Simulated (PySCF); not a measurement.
# La(mal)3: forces at shaken geometries

Aim: move all atoms of relaxed La(mal)3 at random and read energies and forces. It is a constructed species; whether it can be made isn't addressed.

Computed with PySCF 2.14.0. Level: TPSS, La lcecp-1-SVP with ECP46, O def2-SVP, C def2-SVP, H def2-SVP; scalar-relativistic core potentials, no spin–orbit coupling.

3 further runs of the same task are left out: 2 for a known fault of the program, 1 that didn't finish. Runs told in other sessions of the task aren't counted.

## 1. Where the work starts

25 atoms, charge 0, spin multiplicity 1.

Bond lengths: La1–O2 2.439 Å, La1–O3 2.439 Å, La1–O10 2.439 Å, La1–O11 2.439 Å, La1–O18 2.439 Å, La1–O19 2.439 Å, O2–C4 1.275 Å, O3–C5 1.275 Å, C4–C6 1.409 Å, C4–H7 1.112 Å, C5–C6 1.409 Å, C5–H8 1.111 Å, C6–H9 1.094 Å, O10–C12 1.275 Å, O11–C13 1.275 Å, C12–C14 1.409 Å, C12–H15 1.112 Å, C13–C14 1.409 Å and more. Angles: O2–La1–O3 70.9°, O2–La1–O10 93.5°, O2–La1–O11 154.0°, O2–La1–O18 93.5°, O2–La1–O19 107.7°, O3–La1–O10 107.7°, O3–La1–O11 93.5°, O3–La1–O18 154.0°, O3–La1–O19 93.5°, O10–La1–O11 70.9°, O10–La1–O18 93.5°, O10–La1–O19 154.0°, O11–La1–O18 107.7°, O11–La1–O19 93.5°, O18–La1–O19 70.9°, La1–O2–C4 136.7°, La1–O3–C5 136.7°, O2–C4–C6 126.2° and more.

As a file:

```xyz
25
C9H9LaO6
La    0.00000    0.00000    0.00000
O     1.98647   -0.51406    1.31809
O     1.98647    0.51405   -1.31809
C     3.24919   -0.45210    1.15469
C     3.24920    0.45210   -1.15469
C     3.91779    0.00000    0.00000
H     3.87749   -0.78933    2.00731
H     3.87749    0.78932   -2.00731
H     5.01189    0.00000    0.00000
O    -0.54805    1.97736    1.31809
O    -1.43841    1.46330   -1.31809
C    -1.23306    3.03994    1.15469
C    -2.01613    2.58784   -1.15469
C    -1.95889    3.39290    0.00000
H    -1.25517    3.75267    2.00731
H    -2.62232    2.96335   -2.00731
H    -2.50594    4.34042    0.00000
O    -1.43842   -1.46330    1.31809
O    -0.54805   -1.97736   -1.31809
C    -2.01613   -2.58783    1.15469
C    -1.23307   -3.03994   -1.15469
C    -1.95890   -3.39290    0.00000
H    -2.62232   -2.96334    2.00731
H    -1.25517   -3.75266   -2.00731
H    -2.50595   -4.34042    0.00000
```

Formal oxidation states: La +3. Ligands: mal is a β-dialdehyde anion (malondialdehyde). The 4f shell is empty and lies in the core potential. An earlier session relaxed this geometry at TPSS, La lcecp-1-SVP with ECP46, O def2-SVP, C def2-SVP, H def2-SVP (singlet, point group D3).

Its energy there is -831.112803 Eh.

## 2. Atoms moved at random, σ = 0.15 Å

Input file run.py (the lines that set the calculation):

```python
mol = gto.M(atom='''
La     0.00016     0.00840     0.01139
O      1.82094    -0.59709     1.32650
O      2.22236     0.88298    -1.51978
C      3.33227    -0.47611     1.20217
C      3.07093     0.38680    -0.97863
C      3.77788     0.00048    -0.16862
H      3.83109    -0.86525     1.89411
H      3.92156     0.57855    -1.96630
H      4.83399     0.09119     0.34000
O     -0.43498     1.88631     1.12054
O     -1.37398     1.38383    -1.13898
C     -1.22708     2.99873     1.13497
C     -1.86809     2.51617    -1.06160
C     -1.72847     3.40802    -0.10145
H     -1.01066     3.87878     1.84661
H     -2.69742     2.89930    -2.16352
H     -2.42446     4.51486    -0.19042
O     -1.51138    -1.39790     1.49501
O     -0.58039    -1.66380    -1.12623
C     -2.01592    -2.48844     1.04068
C     -1.38457    -3.11455    -1.15995
C     -1.95009    -3.53707     0.17148
H     -2.60444    -3.04016     2.20222
H     -1.38949    -3.76557    -2.17776
H     -2.60976    -4.48844    -0.03244''',
    basis={'La': 'lcecp-1-SVP', 'O': 'def2-SVP', 'C': 'def2-SVP', 'H': 'def2-SVP'},
    ecp={'La': 'lcecp-1-SVP'},
    charge=0, spin=0)
mf = dft.RKS(mol, xc='TPSS')
mf.grids.atom_grid = (50, 194)  # f atoms: unpruned, at least (60, 302)
mf = mf.density_fit()  # fitting sets: La AutoAux, O def2-universal-JKFIT, C def2-universal-JKFIT, H def2-universal-JKFIT
mf.conv_tol = 1e-08; mf.max_cycle = 55
mf.kernel(dm0)  # dm0: the density of the relaxed state
```

Command:

```
> OMP_NUM_THREADS=8 python run.py
```

The log of the run:

```text
init E= -829.458140626276
  HOMO = -0.483048672908067  LUMO = -0.471961508859962  gap/eV = 0.30170
cycle= 1 E= -829.98790427521  delta_E= -0.53  |g|= 1.38  |ddm|= 3.13
  HOMO = -0.0160419608288979  LUMO = -0.0082337477440006  gap/eV = 0.21247
cycle= 2 E= -820.04684440913  delta_E= 9.94  |g|= 5.01  |ddm|= 9.45
  HOMO = -0.157029077977053  LUMO = -0.104264520730904  gap/eV = 1.43580
cycle= 3 E= -829.946620868679  delta_E= -9.9  |g|= 1.45  |ddm|= 9.04
  HOMO = -0.154129127143946  LUMO = -0.134194508953823  gap/eV = 0.54245
cycle= 4 E= -830.363953681104  delta_E= -0.417  |g|= 0.774  |ddm|= 2.05
  HOMO = -0.159131084433729  LUMO = -0.157993748536437  gap/eV = 0.03095
cycle= 5 E= -829.499845290835  delta_E= 0.864  |g|= 1.25  |ddm|= 2.94
  HOMO = -0.192511328828118  LUMO = -0.144521596487751  gap/eV = 1.30587
cycle= 6 E= -830.420035882331  delta_E= -0.92  |g|= 0.498  |ddm|= 2.73
  HOMO = -0.176849660745326  LUMO = -0.134235421797606  gap/eV = 1.15959
cycle= 7 E= -830.490183404666  delta_E= -0.0701  |g|= 0.179  |ddm|= 0.654
  HOMO = -0.174939031900536  LUMO = -0.126569673003322  gap/eV = 1.31620
cycle= 8 E= -830.494274533449  delta_E= -0.00409  |g|= 0.134  |ddm|= 0.265
  HOMO = -0.16655761182529  LUMO = -0.133586882306612  gap/eV = 0.89718
cycle= 9 E= -830.497588129271  delta_E= -0.00331  |g|= 0.0862  |ddm|= 0.154
  HOMO = -0.163368415255029  LUMO = -0.136661227287554  gap/eV = 0.72674
cycle= 10 E= -830.499010028698  delta_E= -0.00142  |g|= 0.0539  |ddm|= 0.0802
  HOMO = -0.157180963523617  LUMO = -0.14295740501185  gap/eV = 0.38704
cycle= 11 E= -830.499761281824  delta_E= -0.000751  |g|= 0.0335  |ddm|= 0.0802
  HOMO = -0.153105429424507  LUMO = -0.145262027755798  gap/eV = 0.21343
cycle= 12 E= -830.500043631628  delta_E= -0.000282  |g|= 0.0173  |ddm|= 0.0597
  HOMO = -0.151724403539499  LUMO = -0.146762071882512  gap/eV = 0.13503
cycle= 13 E= -830.500113751997  delta_E= -7.01e-05  |g|= 0.00699  |ddm|= 0.0321
  HOMO = -0.152097053967817  LUMO = -0.146856873734627  gap/eV = 0.14259
cycle= 14 E= -830.500125731044  delta_E= -1.2e-05  |g|= 0.00265  |ddm|= 0.0125
  HOMO = -0.152051440129093  LUMO = -0.146951980166236  gap/eV = 0.13876
cycle= 15 E= -830.50012694972  delta_E= -1.22e-06  |g|= 0.00139  |ddm|= 0.00443
  HOMO = -0.15206979838804  LUMO = -0.146905974752733  gap/eV = 0.14051
cycle= 16 E= -830.500127445866  delta_E= -4.96e-07  |g|= 0.000407  |ddm|= 0.00217
  HOMO = -0.152071127196694  LUMO = -0.146892541420268  gap/eV = 0.14092
cycle= 17 E= -830.500127435987  delta_E= 9.88e-09  |g|= 0.000464  |ddm|= 0.000836
  HOMO = -0.152075410444077  LUMO = -0.146894834845806  gap/eV = 0.14097
cycle= 18 E= -830.500127483223  delta_E= -4.72e-08  |g|= 0.000162  |ddm|= 0.000537
  HOMO = -0.152077108682215  LUMO = -0.146895673900255  gap/eV = 0.14099
cycle= 19 E= -830.500127489957  delta_E= -6.73e-09  |g|= 3.06e-05  |ddm|= 0.000184
  HOMO = -0.152074897056868  LUMO = -0.14689378284578  gap/eV = 0.14099
Extra cycle  E= -830.500127488254  delta_E= 1.7e-09  |g|= 9.08e-05  |ddm|= 0.000145
converged SCF energy = -830.500127488254
```

It took 46 s on 8 threads of Arm Neoverse V1, shared host.

It gives: E = -830.500127 Eh (+16.672 eV from the relaxed state), HOMO -4.14 eV, LUMO -4.00 eV, Mulliken charge on La1 +1.18 e, largest force component 24.227 eV/Å. The large-core potential holds the 4f shell empty. The gap is small, and the closed shell wasn't tested for a lower spin-broken solution.

```
atom       Fx      Fy  Fz (eV/Å)
 La1    2.583  -0.089      1.285
  O2    6.554  -0.071      0.423
  O3  -14.705   4.659     -3.307
  C4  -12.647   3.755     -9.449
  C5    1.970   4.756    -15.613
  C6   13.735  -9.207     24.227
  H7    4.835  -3.559      6.694
  H8    1.194  -1.048      0.876
  H9   -0.303   0.335     -3.435
 O10   -2.942   4.340      2.709
 O11   -0.945   0.057     -1.431
 C12    4.674  -0.308     -1.039
 C13   -3.323  -0.917     -7.190
 C14   -3.338   6.091      3.445
 H15   -0.645  -1.668      0.206
 H16    2.253  -0.913      2.876
 H17    2.280  -3.386      0.354
 O18   -0.460  -1.378     -2.986
 O19   -4.135  -8.482     -2.327
 C20   -1.516  -0.123      9.798
 C21    2.071   2.751      1.620
 C22    1.030  -0.264     -8.452
 H23    0.579   1.102     -2.998
 H24    0.185   1.777      2.165
 H25    1.016   1.789      1.548
```

## 3. Atoms moved at random, σ = 0.1 Å

Input file run.py (the lines that set the calculation):

```python
mol = gto.M(atom='''
La    -0.08963    -0.04722    -0.05203
O      1.90335    -0.51908     1.32228
O      1.89156     0.29613    -1.14751
C      3.16326    -0.39135     1.05552
C      3.24689     0.57222    -1.24201
C      4.05287    -0.15798     0.06404
H      3.93205    -0.67547     1.95436
H      3.78653     0.79106    -1.96741
H      4.90697     0.04088     0.08713
O     -0.41154     1.97953     1.30808
O     -1.43971     1.54943    -1.44367
C     -1.15315     3.04244     1.16715
C     -2.00887     2.67095    -1.34823
C     -1.85398     3.35664     0.18215
H     -1.25867     3.81646     2.08690
H     -2.59280     3.01318    -1.97564
H     -2.52490     4.22277    -0.14469
O     -1.48421    -1.57473     1.30106
O     -0.42293    -1.79817    -1.32326
C     -2.11313    -2.59908     1.20182
C     -1.18537    -3.06392    -1.05627
C     -1.81088    -3.51669     0.00224
H     -2.73464    -3.00487     2.03570
H     -1.32006    -3.68469    -2.06925
H     -2.47903    -4.31847     0.00156''',
    basis={'La': 'lcecp-1-SVP', 'O': 'def2-SVP', 'C': 'def2-SVP', 'H': 'def2-SVP'},
    ecp={'La': 'lcecp-1-SVP'},
    charge=0, spin=0)
mf = dft.RKS(mol, xc='TPSS')
mf.grids.atom_grid = (50, 194)  # f atoms: unpruned, at least (60, 302)
mf = mf.density_fit()  # fitting sets: La AutoAux, O def2-universal-JKFIT, C def2-universal-JKFIT, H def2-universal-JKFIT
mf.conv_tol = 1e-08; mf.max_cycle = 55
mf.kernel(dm0)  # dm0: the density of the relaxed state
```

Command:

```
> OMP_NUM_THREADS=8 python run.py
```

The log of the run:

```text
init E= -830.452008332097
  HOMO = -0.3207221679252  LUMO = -0.265793642969332  gap/eV = 1.49468
cycle= 1 E= -830.526292690073  delta_E= -0.0743  |g|= 0.893  |ddm|= 2.07
  HOMO = -0.0804509313220598  LUMO = -0.0675954432867019  gap/eV = 0.34982
cycle= 2 E= -824.892357352914  delta_E= 5.63  |g|= 3.76  |ddm|= 4.36
  HOMO = -0.121441115703633  LUMO = -0.113361140138058  gap/eV = 0.21987
cycle= 3 E= -830.525821540894  delta_E= -5.63  |g|= 0.938  |ddm|=  3.8
  HOMO = -0.177962412738437  LUMO = -0.112831315259906  gap/eV = 1.77231
cycle= 4 E= -830.721824281673  delta_E= -0.196  |g|= 0.319  |ddm|=  1.2
  HOMO = -0.195034744692262  LUMO = -0.116703102383817  gap/eV = 2.13151
cycle= 5 E= -830.714656448685  delta_E= 0.00717  |g|= 0.342  |ddm|= 0.727
  HOMO = -0.192973460203972  LUMO = -0.115856527399241  gap/eV = 2.09846
cycle= 6 E= -830.744526196873  delta_E= -0.0299  |g|= 0.0965  |ddm|= 0.434
  HOMO = -0.190025191525784  LUMO = -0.113841273334434  gap/eV = 2.07307
cycle= 7 E= -830.746886474712  delta_E= -0.00236  |g|= 0.0322  |ddm|= 0.131
  HOMO = -0.19100678257493  LUMO = -0.113741163858458  gap/eV = 2.10250
cycle= 8 E= -830.747051098202  delta_E= -0.000165  |g|= 0.0183  |ddm|= 0.0471
  HOMO = -0.190654734939676  LUMO = -0.114252705169549  gap/eV = 2.07901
cycle= 9 E= -830.747124832245  delta_E= -7.37e-05  |g|= 0.00832  |ddm|= 0.0278
  HOMO = -0.190852772219073  LUMO = -0.114237946088122  gap/eV = 2.08480
cycle= 10 E= -830.747141789157  delta_E= -1.7e-05  |g|= 0.00297  |ddm|= 0.0105
  HOMO = -0.1909028943521  LUMO = -0.114265481649139  gap/eV = 2.08541
cycle= 11 E= -830.747143612899  delta_E= -1.82e-06  |g|= 0.00116  |ddm|= 0.00367
  HOMO = -0.190860410875486  LUMO = -0.11424447931983  gap/eV = 2.08483
cycle= 12 E= -830.747143883951  delta_E= -2.71e-07  |g|= 0.000507  |ddm|= 0.00135
  HOMO = -0.190869372014132  LUMO = -0.114233821482657  gap/eV = 2.08536
cycle= 13 E= -830.747143934511  delta_E= -5.06e-08  |g|= 0.000165  |ddm|= 0.000544
  HOMO = -0.190863832740848  LUMO = -0.114233050626319  gap/eV = 2.08523
cycle= 14 E= -830.747143939795  delta_E= -5.28e-09  |g|= 7.67e-05  |ddm|= 0.00022
  HOMO = -0.190871806204693  LUMO = -0.114238288027044  gap/eV = 2.08530
Extra cycle  E= -830.747143933206  delta_E= 6.59e-09  |g|= 0.000187  |ddm|= 0.000245
converged SCF energy = -830.747143933206
```

It took 37 s on 8 threads of Arm Neoverse V1, shared host.

Result: E = -830.747144 Eh (+9.950 eV from the relaxed state), HOMO -5.19 eV, LUMO -3.11 eV, Mulliken charge on La1 +1.27 e, largest force component 17.233 eV/Å. The large-core potential holds the 4f shell empty.

```
atom       Fx      Fy  Fz (eV/Å)
 La1    0.693   1.961      1.434
  O2    1.398   0.425     -0.944
  O3    5.753   2.665     -2.612
  C4    1.289  -2.326      5.218
  C5   -7.595  -8.118     12.805
  C6  -17.233   1.446     -7.361
  H7   -1.848   0.284     -0.588
  H8    4.499   3.139     -8.169
  H9   14.269   2.696      1.133
 O10   -0.240   0.291     -0.009
 O11   -0.514   0.233     -1.692
 C12    4.257  -1.111      8.099
 C13    8.482  -5.053     13.282
 C14   -7.419   3.086    -13.520
 H15    0.501  -1.513     -1.285
 H16   -6.316   4.064     -7.250
 H17    0.980  -0.091      2.257
 O18    0.399   2.872      1.205
 O19   -3.353  -6.106      0.622
 C20    1.273  -4.115     -2.080
 C21    3.286   3.249     -6.685
 C22   -2.103   2.582      4.902
 H23   -0.331   0.291     -0.192
 H24    0.681   1.173      1.994
 H25   -0.809  -2.024     -0.566
```

## 4. Atoms moved at random, σ = 0.03 Å

Input file run.py (the lines that set the calculation):

```python
mol = gto.M(atom='''
La     0.03078    -0.01427    -0.02703
O      1.93748    -0.52854     1.36339
O      1.93751     0.48959    -1.29668
C      3.30996    -0.43605     1.12205
C      3.29173     0.45148    -1.13337
C      3.94967    -0.03377     0.01859
H      3.80810    -0.80365     2.03712
H      3.89530     0.80480    -2.01721
H      4.99283     0.00417     0.00268
O     -0.55475     1.96344     1.28969
O     -1.43545     1.41841    -1.30523
C     -1.17277     3.08418     1.09890
C     -2.01104     2.61493    -1.13071
C     -1.96970     3.42980     0.00025
H     -1.21916     3.76499     2.01276
H     -2.61930     3.00140    -1.96405
H     -2.51211     4.32159    -0.02699
O     -1.47508    -1.43780     1.35307
O     -0.53936    -2.03538    -1.31915
C     -2.04229    -2.56159     1.15275
C     -1.26374    -3.07579    -1.17002
C     -1.99856    -3.38087    -0.02350
H     -2.61652    -2.92707     1.99927
H     -1.20390    -3.75167    -2.01354
H     -2.51962    -4.36234    -0.02304''',
    basis={'La': 'lcecp-1-SVP', 'O': 'def2-SVP', 'C': 'def2-SVP', 'H': 'def2-SVP'},
    ecp={'La': 'lcecp-1-SVP'},
    charge=0, spin=0)
mf = dft.RKS(mol, xc='TPSS')
mf.grids.atom_grid = (50, 194)  # f atoms: unpruned, at least (60, 302)
mf = mf.density_fit()  # fitting sets: La AutoAux, O def2-universal-JKFIT, C def2-universal-JKFIT, H def2-universal-JKFIT
mf.conv_tol = 1e-08; mf.max_cycle = 55
mf.kernel(dm0)  # dm0: the density of the relaxed state
```

Command:

```
> OMP_NUM_THREADS=8 python run.py
```

The log of the run:

```text
init E= -830.931007534543
  HOMO = -0.228583112923302  LUMO = -0.154228939947778  gap/eV = 2.02328
cycle= 1 E= -831.028320414598  delta_E= -0.0973  |g|= 0.407  |ddm|= 0.738
  HOMO = -0.131848418112849  LUMO = -0.0817443385889181  gap/eV = 1.36340
cycle= 2 E= -830.643197489229  delta_E= 0.385  |g|= 1.36  |ddm|= 2.06
  HOMO = -0.199268024206301  LUMO = -0.104903909656041  gap/eV = 2.56778
cycle= 3 E= -831.060745012561  delta_E= -0.418  |g|= 0.202  |ddm|= 1.58
  HOMO = -0.200883852611979  LUMO = -0.116523342891295  gap/eV = 2.29557
cycle= 4 E= -831.068851030367  delta_E= -0.00811  |g|= 0.0861  |ddm|= 0.256
  HOMO = -0.201322393004709  LUMO = -0.117608495799566  gap/eV = 2.27797
cycle= 5 E= -831.069709832124  delta_E= -0.000859  |g|= 0.0591  |ddm|= 0.135
  HOMO = -0.201640467629551  LUMO = -0.117311252298087  gap/eV = 2.29471
cycle= 6 E= -831.070551181351  delta_E= -0.000841  |g|= 0.0116  |ddm|= 0.0665
  HOMO = -0.20154832445321  LUMO = -0.116839368672565  gap/eV = 2.30505
cycle= 7 E= -831.070576612089  delta_E= -2.54e-05  |g|= 0.00638  |ddm|= 0.016
  HOMO = -0.201504455198289  LUMO = -0.11678023156032  gap/eV = 2.30546
cycle= 8 E= -831.070585652788  delta_E= -9.04e-06  |g|= 0.00148  |ddm|= 0.00741
  HOMO = -0.201494124434255  LUMO = -0.116880442506588  gap/eV = 2.30246
cycle= 9 E= -831.070586059774  delta_E= -4.07e-07  |g|= 0.000723  |ddm|= 0.00202
  HOMO = -0.201505857586236  LUMO = -0.116894080413065  gap/eV = 2.30240
cycle= 10 E= -831.070586196556  delta_E= -1.37e-07  |g|= 0.000222  |ddm|= 0.00088
  HOMO = -0.201509543260684  LUMO = -0.116889209612868  gap/eV = 2.30264
cycle= 11 E= -831.070586206133  delta_E= -9.58e-09  |g|= 0.000102  |ddm|= 0.000279
  HOMO = -0.20151028788191  LUMO = -0.116887263314034  gap/eV = 2.30271
cycle= 12 E= -831.070586208194  delta_E= -2.06e-09  |g|= 2.99e-05  |ddm|= 0.000108
  HOMO = -0.201506973661986  LUMO = -0.11688970599015  gap/eV = 2.30255
Extra cycle  E= -831.070586207339  delta_E= 8.55e-10  |g|= 6.69e-05  |ddm|= 0.000121
converged SCF energy = -831.070586207339
```

It took 33 s on 8 threads of Arm Neoverse V1, shared host.

Read off: E = -831.070586 Eh (+1.149 eV from the relaxed state), HOMO -5.48 eV, LUMO -3.18 eV, Mulliken charge on La1 +1.30 e, largest force component 5.877 eV/Å. The large-core potential holds the 4f shell empty.

```
atom      Fx      Fy  Fz (eV/Å)
 La1  -0.930  -0.453      0.331
  O2   4.226   0.556     -1.341
  O3   4.776   0.135      0.129
  C4  -5.877  -1.805      4.199
  C5  -3.690  -0.001     -0.947
  C6  -0.898   1.289     -2.689
  H7   0.594   0.190     -0.341
  H8  -0.393  -0.171      0.589
  H9   2.022  -0.049      0.074
 O10  -0.251   1.387     -0.455
 O11  -1.263   2.948      0.296
 C12  -0.206  -0.989      2.107
 C13   0.838  -2.656     -0.659
 C14   1.548  -1.847     -0.323
 H15   0.293  -0.272     -0.785
 H16  -0.065  -0.209     -0.333
 H17  -0.873   1.751      0.096
 O18   0.145  -0.134     -0.478
 O19   0.138   0.598      0.099
 C20   0.422  -0.018     -0.894
 C21   0.743   0.952      0.454
 C22  -0.472  -0.390      0.690
 H23  -0.530  -0.490      0.519
 H24  -0.380  -0.874     -0.535
 H25   0.082   0.552      0.199
```

## 5. The displacements side by side

| σ (Å) | energy rise (eV) | harmonic estimate −½ F·u (eV) | largest force component (eV/Å) |
| --- | --- | --- | --- |
| 0.15 | 16.672 | 13.916 | 24.23 |
| 0.1 | 9.950 | 9.814 | 17.23 |
| 0.03 | 1.149 | 1.098 | 5.88 |

Every displacement raises the energy. For a harmonic well the rise equals −½ F·u; the two differ by at most 17 % here (a move with σ = 0.15 Å), from anharmonicity, the grid and the small forces left at the relaxed point. The largest moves cost over 1 eV, far outside the harmonic range, so agreement there can come from errors that cancel between squeezed and stretched bonds. These are double-zeta-type bases without diffuse functions. Spin–orbit coupling is left out. The core potential fixes the 4f count, so no charge can pass from the ligands into that shell.
